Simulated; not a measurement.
**CCSDT/STO-3G (1 point charge) run of Si2H4Cl2O (SMILES [SiH3]O[SiH](Cl)Cl)**

What is the energy change on altering one bond length of Si2H4Cl2O at CCSDT/STO-3G (1 point charge)? 

The results are computed with an electronic-structure code.

## Step 1: Starting point

The species is Si2H4Cl2O (9 atoms), meant as a singlet with charge 0. SMILES: `[SiH3]O[SiH](Cl)Cl`. The coordinates come from a PBE0-D4/def2-TZVP relaxation. This is one conformer, not always the lowest.

Bond lengths: Si1–O2 1.649 Å, O2–Si3 1.607 Å, Si3–Cl4 2.039 Å, Si3–Cl5 2.039 Å, Si1–H6 1.481 Å, Si1–H7 1.483 Å, Si1–H8 1.483 Å, Si3–H9 1.468 Å. Some angles: Si1–O2–Si3 146.6°, O2–Si3–Cl4 110.0°, O2–Si3–Cl5 110.0°, Cl4–Si3–Cl5 108.4°, O2–Si1–H6 107.2°, O2–Si1–H7 109.6°, O2–Si1–H8 109.5°, O2–Si3–H9 109.9°, Cl4–Si3–H9 109.2°, Cl5–Si3–H9 109.2°.

## Step 2: A single-point energy at CCSDT/STO-3G (1 point charge)

The input, job.yaml:

```yaml
crystal:
  periodic: [false, false, false]
  atoms:
    - {symbol: Si, position_ang: [-1.499700, -0.523200, 0.020000]}
    - {symbol: O, position_ang: [-0.219600, 0.500500, -0.159700]}
    - {symbol: Si, position_ang: [1.376000, 0.680200, -0.086800]}
    - {symbol: Cl, position_ang: [2.028900, 0.361300, 1.818000]}
    - {symbol: Cl, position_ang: [2.287500, -0.668900, -1.314500]}
    - {symbol: H, position_ang: [-2.728400, 0.261800, -0.238000]}
    - {symbol: H, position_ang: [-1.514900, -1.062200, 1.401600]}
    - {symbol: H, position_ang: [-1.385400, -1.634500, -0.955200]}
    - {symbol: H, position_ang: [1.744200, 2.038900, -0.502800]}
basis:
  gaussian:
    orbitals: STO-3G
    point_charges: [{charge: 2, position_ang: [0.7551, 4.8367, 3.2956]}]
correlation: {method: ccsdt, electrons: outside_noble_gas, diis_vectors: 12}
scf: {lower_state_search: full}
accuracy: high
hamiltonian: {pseudopotentials: {relativity: none}}
```

Started as:

```sh
dft run job.yaml --threads 1 --pin off --max-ram 2610MiB --events-out events.jsonl --progress --plain --runs-dir runs
```

Output:

```text
Warning: RAYON_NUM_THREADS=1 ignored (pool sized by the plan → 1); use --threads N
Functional definition: HF
  name "HF"
  exchange = exact_x
  correlation = 0
923 factors; integrals over basis functions are off by at most 4.0e-9 eV
mean field evaluation 1: about -42357.0380 eV, gradient 2.6e1 eV
mean field evaluation 2: about -42357.1043 eV, gradient 2.6e1 eV
mean field evaluation 4: about -42359.9286 eV, gradient 1.5e0 eV
mean field evaluation 8: about -42359.9385 eV, gradient 2.3e-2 eV
mean field evaluation 16: about -42359.6879 eV, gradient 7.2e0 eV
mean field -42359.93848666 eV, -1556.6990267871 hartree, gradient 9.4e-9 eV, S^2 0.000000; 0 other end points of the search recorded, 0 dependent functions left out
21 core orbitals not correlated: weight in the atoms' cores, before any rotation towards them, 1.000 or more for the frozen orbitals, at most 0.000 for the correlated occupied ones
reference -42359.93848666 eV, -1556.6990267871 hartree; 16, 16 occupied and 8, 8 virtual orbitals, 923 factors
second order -3.23072845 eV of doubles, -0.00000000 eV of singles
cycle   1  -3.75388402 eV  change   -5.2e-1 eV  update   9.4e-2
cycle   2  -4.10369794 eV  change   -3.5e-1 eV  update   4.1e-2
cycle   3  -4.25967403 eV  change   -1.6e-1 eV  update   2.2e-2
cycle   4  -4.26790425 eV  change   -8.2e-3 eV  update   4.6e-3
cycle   5  -4.26873116 eV  change   -8.3e-4 eV  update   2.5e-3
cycle   6  -4.26842606 eV  change    3.1e-4 eV  update   7.9e-4
cycle   7  -4.26833153 eV  change    9.5e-5 eV  update   2.7e-4
cycle   8  -4.26827171 eV  change    6.0e-5 eV  update   9.8e-5
cycle   9  -4.26824819 eV  change    2.4e-5 eV  update   3.2e-5
cycle  10  -4.26825571 eV  change   -7.5e-6 eV  update   1.2e-5
cycle  11  -4.26825785 eV  change   -2.1e-6 eV  update   4.2e-6
cycle  12  -4.26825669 eV  change    1.2e-6 eV  update   1.8e-6
cycle  13  -4.26825642 eV  change    2.7e-7 eV  update   6.0e-7
cycle  14  -4.26825686 eV  change   -4.4e-7 eV  update   2.2e-7
cycle  15  -4.26825687 eV  change   -8.8e-9 eV  update   8.5e-8
cycle  16  -4.26825683 eV  change    4.1e-8 eV  update   3.5e-8
cycle  17  -4.26825645 eV  change    3.8e-7 eV  update   6.8e-8
cycle  18  -4.26825637 eV  change    8.0e-8 eV  update   2.0e-8
cycle  19  -4.26825634 eV  change    3.5e-8 eV  update   8.3e-9
cycle  20  -4.26825633 eV  change    8.9e-9 eV  update   2.9e-9
cycle  21  -4.26825633 eV  change  -4.7e-10 eV  update   1.1e-9
Total energy: -42364.20674299 eV, -1556.8558823140 hartree
```

It took 9.3 s on 1 thread of Intel Xeon at 2.50GHz (Skylake/Cascade Lake), shared host; peak memory 0.16 GiB.

## Step 3: The distorted shape at the same level

The input, job.yaml:

```yaml
crystal:
  periodic: [false, false, false]
  atoms:
    - {symbol: Si, position_ang: [-3.419866, -2.058763, 0.289552]}
    - {symbol: O, position_ang: [-0.219600, 0.500500, -0.159700]}
    - {symbol: Si, position_ang: [1.376000, 0.680200, -0.086800]}
    - {symbol: Cl, position_ang: [2.028900, 0.361300, 1.818000]}
    - {symbol: Cl, position_ang: [2.287500, -0.668900, -1.314500]}
    - {symbol: H, position_ang: [-4.648566, -1.273763, 0.031552]}
    - {symbol: H, position_ang: [-3.435066, -2.597763, 1.671152]}
    - {symbol: H, position_ang: [-3.305566, -3.170063, -0.685648]}
    - {symbol: H, position_ang: [1.744200, 2.038900, -0.502800]}
basis:
  gaussian:
    orbitals: STO-3G
    point_charges: [{charge: 2, position_ang: [0.7551, 4.8367, 3.2956]}]
correlation: {method: ccsdt, electrons: outside_noble_gas, diis_vectors: 12}
scf: {lower_state_search: full}
accuracy: high
hamiltonian: {pseudopotentials: {relativity: none}}
```

Started as:

```sh
dft run job.yaml --threads 1 --pin off --max-ram 2610MiB --events-out events.jsonl --progress --plain --runs-dir runs
```

Output:

```text
Warning: RAYON_NUM_THREADS=1 ignored (pool sized by the plan → 1); use --threads N
[... 13 lines left out ...]
21 core orbitals not correlated: weight in the atoms' cores, before any rotation towards them, 1.000 or more for the frozen orbitals, at most 0.000 for the correlated occupied ones
[... 83 lines left out ...]
WARN: these amplitudes may be one of several solutions (largest doubles amplitude 2.18, level shift 8.67 eV)
Total energy: -42359.27567126 eV, -1556.6746687704 hartree
```

Wall time 27 s (1 thread of Intel Xeon at 2.50GHz (Skylake/Cascade Lake), shared host); peak memory 0.19 GiB.

## Step 4: Outcome

Level: CCSDT/STO-3G (1 point charge), 21 core orbitals frozen.

```
                                                          quantity           value
                                         first shape: total energy  -1556.85588 Eh
         first shape: correlation energy (21 core orbitals frozen)      -156.9 mEh
                                        first shape: T1 diagnostic           0.009
                                     distorted shape: total energy  -1556.67467 Eh
     distorted shape: correlation energy (21 core orbitals frozen)      -303.0 mEh
                                    distorted shape: T1 diagnostic           0.199
energy change with the Si1–O2 bond stretched from 1.649 to 4.122 Å        4.931 eV
```

With the Si1–O2 bond stretched from 1.649 to 4.122 Å the energy rises by 4.93 eV (476 kJ/mol). The first shape isn't relaxed at this level, so the change isn't measured from a minimum. The minimal basis adds a large error of its own. The T1 diagnostic (distorted shape) of 0.199 is above the customary mark for such species, so a single reference may not serve. The restricted solution (distorted shape) is unstable to spin breaking: an unrestricted one lies lower.
